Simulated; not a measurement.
# Al3Se: one candidate structure, part 2 of 2

Where does Al3Se go from the start given, random cell with space group Pmma (No. 51)?

DFT PBE, scalar-relativistic, plane waves, PAW.

## 3. Relaxing cell and atoms

The input, input.yaml:

```yaml
crystal:
  lattice:
    - [5.473558378, 0.0, 0.0]
    - [0.0, 4.7107356238, 0.0]
    - [0.0, 0.0, 7.3787069565]
  atoms:
    - { symbol: Al, position: [0.4970791216, 0.5, 0.8209227399] }
    - { symbol: Al, position: [0.0029208784, 0.5, 0.8209227399] }
    - { symbol: Al, position: [0.9970791216, 0.5, 0.1790772601] }
    - { symbol: Al, position: [0.5029208784, 0.5, 0.1790772601] }
    - { symbol: Al, position: [0.75, 0.5, 0.4960770747] }
    - { symbol: Al, position: [0.25, 0.5, 0.5039229253] }
    - { symbol: Se, position: [0.25, 0.0, 0.7269525684] }
    - { symbol: Se, position: [0.75, 0.0, 0.2730474316] }
basis:
  ecutwfc: 420
kpoints:
  mp_grid: { grid: [8, 8, 6] }
hamiltonian:
  xc: pbe
scf:
  occupations: { method: gaussian, width: 0.1 }
output:
  forces: true
  stress: true
  eigenvalues: true
  write_density: true
  write_potential: true
  elf: true
  volumetric_format: npy
relax:
  adjacent_minimum: "off"
  f_tol: 0.01
  max_steps: 80
  cell: { stress_tol: 0.05 }
```

Started as:

```console
$ dft run input.yaml --threads 1 --pin off --max-ram 2560MiB --backend cpu --events-out ev --progress --plain --runs-dir out
```

Output, shortened:

```text
Warning: RAYON_NUM_THREADS=1 ignored (pool sized by the plan → 1); use --threads N
[...]
Pseudopotentials: kind: paw
Pseudopotential: Al, paw, valence charge 3, recommended cutoff 420 eV (normal), Al.paw
Pseudopotential: Se, paw, valence charge 16, recommended cutoff 420 eV (normal), Se.paw
Functional definition: PBE
[...]
Crystal: 8 atoms, lattice volume = 190.256 Å³
Basis set: ecut = 420 eV, 3697 PW (Γ), exchange–correlation on 80×64×100 points (8 copies of the dense FFT grid, shifted against one another)
Bands: 33, of which v1, the nominal top of the filled ones, is band 25 counted from 1 (24 counted from 0)
Symmetry: 8 space group operations
Space group: Pmma (ITA 51), of the structure as read, at distance tolerance 5.8e-5 Å
k-points: 100 of 384
[...]
SCF iter   1: F=—  HF=-14162.645068 eV  |F-HF|=—  |Δ(HF+E_count)|=         —  Δρ=2.34e-3  dr2=1.66e-2  ethr=1.77e-3  ⟨swp⟩=7.3  Hψ=15677  notcnv=0
[...]
  P = ⅓ Tr σ = 0.0029 GPa (0.029 kbar)
--- Band table (eV; the first three rows and the last of 100) ---
[...]
--- Relaxed structure (3 steps of the walk, 3 accepted, 1 SCFs on fresh bases) ---
  F+E_penalty+E_count = -14162.68915241 eV   max|allowed force component| = 2.228e-3 eV/Å   (the final SCF, on the basis selected at the relaxed cell)
  cell:  # Å, volume = 187.8376 Å³
    - [5.5104754486373135, 0.0, 0.0]
    - [0.0, 4.6047813369666395, 0.0]
    - [0.0, 0.0, 7.402602335593428]
  atoms:
    - { symbol: Al, position: [0.5013050960210145, 0.5, 0.8218735857507197] }
    - { symbol: Al, position: [-0.0013050960210144794, 0.5, 0.8218735857507197] }
    - { symbol: Al, position: [1.0013050960210146, 0.5, 0.17812641424928027] }
    - { symbol: Al, position: [0.49869490397898547, 0.5, 0.17812641424928027] }
    - { symbol: Al, position: [0.7499999999999999, 0.5, 0.4993662735060664] }
    - { symbol: Al, position: [0.25, 0.5, 0.5006337264939337] }
    - { symbol: Se, position: [0.25, -7.66572131002566e-36, 0.7260336800002685] }
    - { symbol: Se, position: [0.7499999999999999, -7.66572131002566e-36, 0.2739663199997316] }
```

Run time: 2.3 min. Hardware: 1 thread of Arm Neoverse V2, shared host; peak memory 0.73 GiB.

The steps of the relaxation:

| step | E - E(step 1) (eV/cell) | largest force component (eV/Å) | pressure (GPa) | volume (Å³) |
| --- | --- | --- | --- | --- |
| 1 | 0.0000 | 0.2410 | -0.27 | 190.26 |
| 2 | -0.0427 | 0.0170 | 0.37 | 186.40 |
| 3 | -0.0446 | 0.0022 | 0.00 | 187.84 |
| 4 | -0.0444 | 0.0022 | 0.00 | 187.84 |

Step 1 is the start. Step 4 repeats the geometry before it on a plane-wave basis chosen anew for that cell, so its energy need not be comparable with the rows above.

|  | before | after | change |
| --- | --- | --- | --- |
| a (Å) | 5.474 | 5.510 | +0.7 % |
| b (Å) | 4.711 | 4.605 | -2.2 % |
| c (Å) | 7.379 | 7.403 | +0.3 % |
| volume (Å³/atom) | 23.78 | 23.48 | -1.3 % |
| shortest distance (Å) | 2.643 | 2.637 | -0.2 % |
| space group (0.01 Å) | Pmma | Pmma | same |

Forces and stress were held to the start's 8 operations: a distortion of lower symmetry was not tested.

Density in a lattice plane of the grid's cell (edges 4.60 and 7.40 Å, at 0.250 of the third edge), which holds Al and Se.

Ten even steps from ' ' (0.01 e/Å³) to '@' (32.77 e/Å³):
```
                            
                            
                            
..                          
@@==                      ==
@@==                      ==
..                          
                            
                            
                            
                            
                            
                            
                            
                            
                            
                            
                            
                            
                            
```
Columns run along the first of these edges and rows up along the second, over one cell in 14 and 20 even steps from the bottom left corner. Atoms in the plane (fractional): Al at (0.50, 0.50), Se at (1.00, 0.73).

ELF in the same plane.

Values, 12 rows by 8 columns:
```
0.61 0.40 0.17 0.31 0.44 0.31 0.17 0.40
0.80 0.75 0.45 0.47 0.65 0.47 0.45 0.75
0.20 0.65 0.53 0.43 0.61 0.43 0.53 0.65
0.54 0.74 0.51 0.43 0.60 0.43 0.51 0.74
0.82 0.74 0.49 0.44 0.16 0.44 0.49 0.74
0.43 0.31 0.42 0.09 0.45 0.09 0.42 0.31
0.04 0.08 0.33 0.47 0.28 0.47 0.33 0.08
0.02 0.05 0.32 0.69 0.80 0.69 0.32 0.05
0.02 0.06 0.35 0.72 0.82 0.72 0.35 0.06
0.01 0.06 0.35 0.73 0.83 0.73 0.35 0.06
0.01 0.03 0.19 0.47 0.60 0.47 0.19 0.03
0.06 0.04 0.08 0.23 0.32 0.23 0.08 0.04
```
Columns run along the first of these edges and rows up along the second, over one cell in 8 and 12 even steps from the bottom left corner. Atoms in the plane (fractional): Al at (0.50, 0.50), Se at (1.00, 0.73).

Both are smooth fields of the valence electrons: close to the nuclei they are not physical.

Outside the cores ELF peaks at 0.96 on the Al–Al line, 1.1 Å from Al; 0.84 beside Se, off the lines to its neighbours, 0.9 Å from Se; 0.58 on the Al–Se line, 1.1 Å from Al.

## 4. Changed: ecutwfc 22.0 Ry

The input, input.yaml:

```yaml
crystal:
  lattice:
    - [5.5104754486, 0.0, 0.0]
    - [0.0, 4.604781337, 0.0]
    - [0.0, 0.0, 7.4026023356]
  atoms:
    - { symbol: Al, position: [0.501305096, 0.5, 0.8218735858] }
    - { symbol: Al, position: [-0.001305096, 0.5, 0.8218735858] }
    - { symbol: Al, position: [1.001305096, 0.5, 0.1781264142] }
    - { symbol: Al, position: [0.498694904, 0.5, 0.1781264142] }
    - { symbol: Al, position: [0.75, 0.5, 0.4993662735] }
    - { symbol: Al, position: [0.25, 0.5, 0.5006337265] }
    - { symbol: Se, position: [0.25, 0.0, 0.72603368] }
    - { symbol: Se, position: [0.75, 0.0, 0.27396632] }
basis:
  ecutwfc: "22.0 Ry"
kpoints:
  mp_grid: { grid: [8, 8, 6] }
hamiltonian:
  xc: pbe
scf:
  occupations: { method: gaussian, width: 0.1 }
output:
  forces: true
  eigenvalues: true
  stress: true
```

Started as:

```console
$ dft run input.yaml --threads 1 --pin off --max-ram 2560MiB --backend cpu --events-out ev --progress --plain --runs-dir out
```

Output, shortened:

```text
Warning: basis.ecutwfc = 299.325248705868 eV is below the records' recommended 420 eV, and the density's cutoff is lower with it unless basis.ecutrho_ratio is high enough to keep the records' density cutoff: compare with a run at a higher cutoff
Warning: RAYON_NUM_THREADS=1 ignored (pool sized by the plan → 1); use --threads N
[...]
[... 4 set-up lines as earlier in the session ...]
[...]
Crystal: 8 atoms, lattice volume = 187.838 Å³
Basis set: ecut = 299.325248705868 eV, 2199 PW (Γ), exchange–correlation on 64×54×90 points (8 copies of the dense FFT grid, shifted against one another)
Bands: 33, of which v1, the nominal top of the filled ones, is band 25 counted from 1 (24 counted from 0)
[... 1 set-up line as earlier in the session ...]
Space group: Pmma (ITA 51), of the structure as read, at distance tolerance 5.7e-5 Å
k-points: 100 of 384
[...]
SCF iter   8: F=-14162.463447 eV  HF=-14162.463447 eV  |F-HF|=1.83e-8  |Δ(HF+E_count)|=   2.48e-7  Δρ=2.58e-6  dr2=3.08e-8  ethr=2.00e-10  ⟨swp⟩=9.0  Hψ=13611  notcnv=0
[...]
SCF converged after 8 iterations
Free energy (F): -14162.463447 eV
[...]
E sigma→0 (E₀):  -14162.457111 eV
Entropy (-TS):   -0.012672 eV (-1.584 meV/atom)
Fermi energy:    5.928571 eV
[...]
--- Forces (eV/Å), atoms counted from 1 ---
  atom   1  Al    -0.00139883     0.00000000     0.00614493
  atom   2  Al     0.00139883    -0.00000000     0.00614493
  atom   3  Al    -0.00139883     0.00000000    -0.00614493
  atom   4  Al     0.00139883    -0.00000000    -0.00614493
  atom   5  Al     0.00000000     0.00000000     0.00054095
  atom   6  Al     0.00000000     0.00000000    -0.00054095
  atom   7  Se     0.00000000     0.00000000     0.00038855
  atom   8  Se     0.00000000     0.00000000    -0.00038855
[...]
--- Stress (GPa, compression-positive) ---
        0.264882       0.000000       0.000000
        0.000000       0.053481       0.000000
        0.000000       0.000000       0.366029
  P = ⅓ Tr σ = 0.2281 GPa (2.281 kbar)
--- Band table (eV; the first three rows and the last of 100) ---
[...]
```

Run time: 17 s. Hardware: 1 thread of Arm Neoverse V2, shared host; peak memory 0.52 GiB.

```tsv
run	ending	energy change	pressure (GPa)	gap (eV)	force (eV/Å)	cycles	time
step 3	converged	0	0.0	0.00	0.00	-	2.3 min
variant	converged	+28.2 meV/atom	0.2	0.00	0.01	8	17 s
```

Changing the cutoff moves the energy by +28.2 meV/atom. The lower cutoff gives the higher energy: the smaller basis describes the state less well. The log warns that the cutoff is under what these potentials recommend, so the shift is basis error. These settings are too coarse to quote as the system's properties.

## 5. Results

What follows sums up all 2 parts. Changes of volume or cell count from the first structure of part 1.

Formation energies count from the elements, computed with the same settings in runs not shown here.

| quantity | value |
| --- | --- |
| cell | a = 5.510 Å, b = 4.605 Å, c = 7.403 Å, α = 90.00°, β = 90.00°, γ = 90.00° |
| space group | Pmma (No. 51) |
| volume | 23.48 Å³/atom |
| gap on the mesh | none (metal) |
| formation energy from the elements | +0.062 eV/atom |

In words: The space group stayed Pmma, and from the first guess the volume went from 18.25 to 23.48 Å³/atom. The formation energy of +0.06 eV/atom is positive, so the elements lie lower than this structure; another structure of the compound can lie lower. Spin polarisation is off in the runs that give these values; a magnetic solution could lie lower.
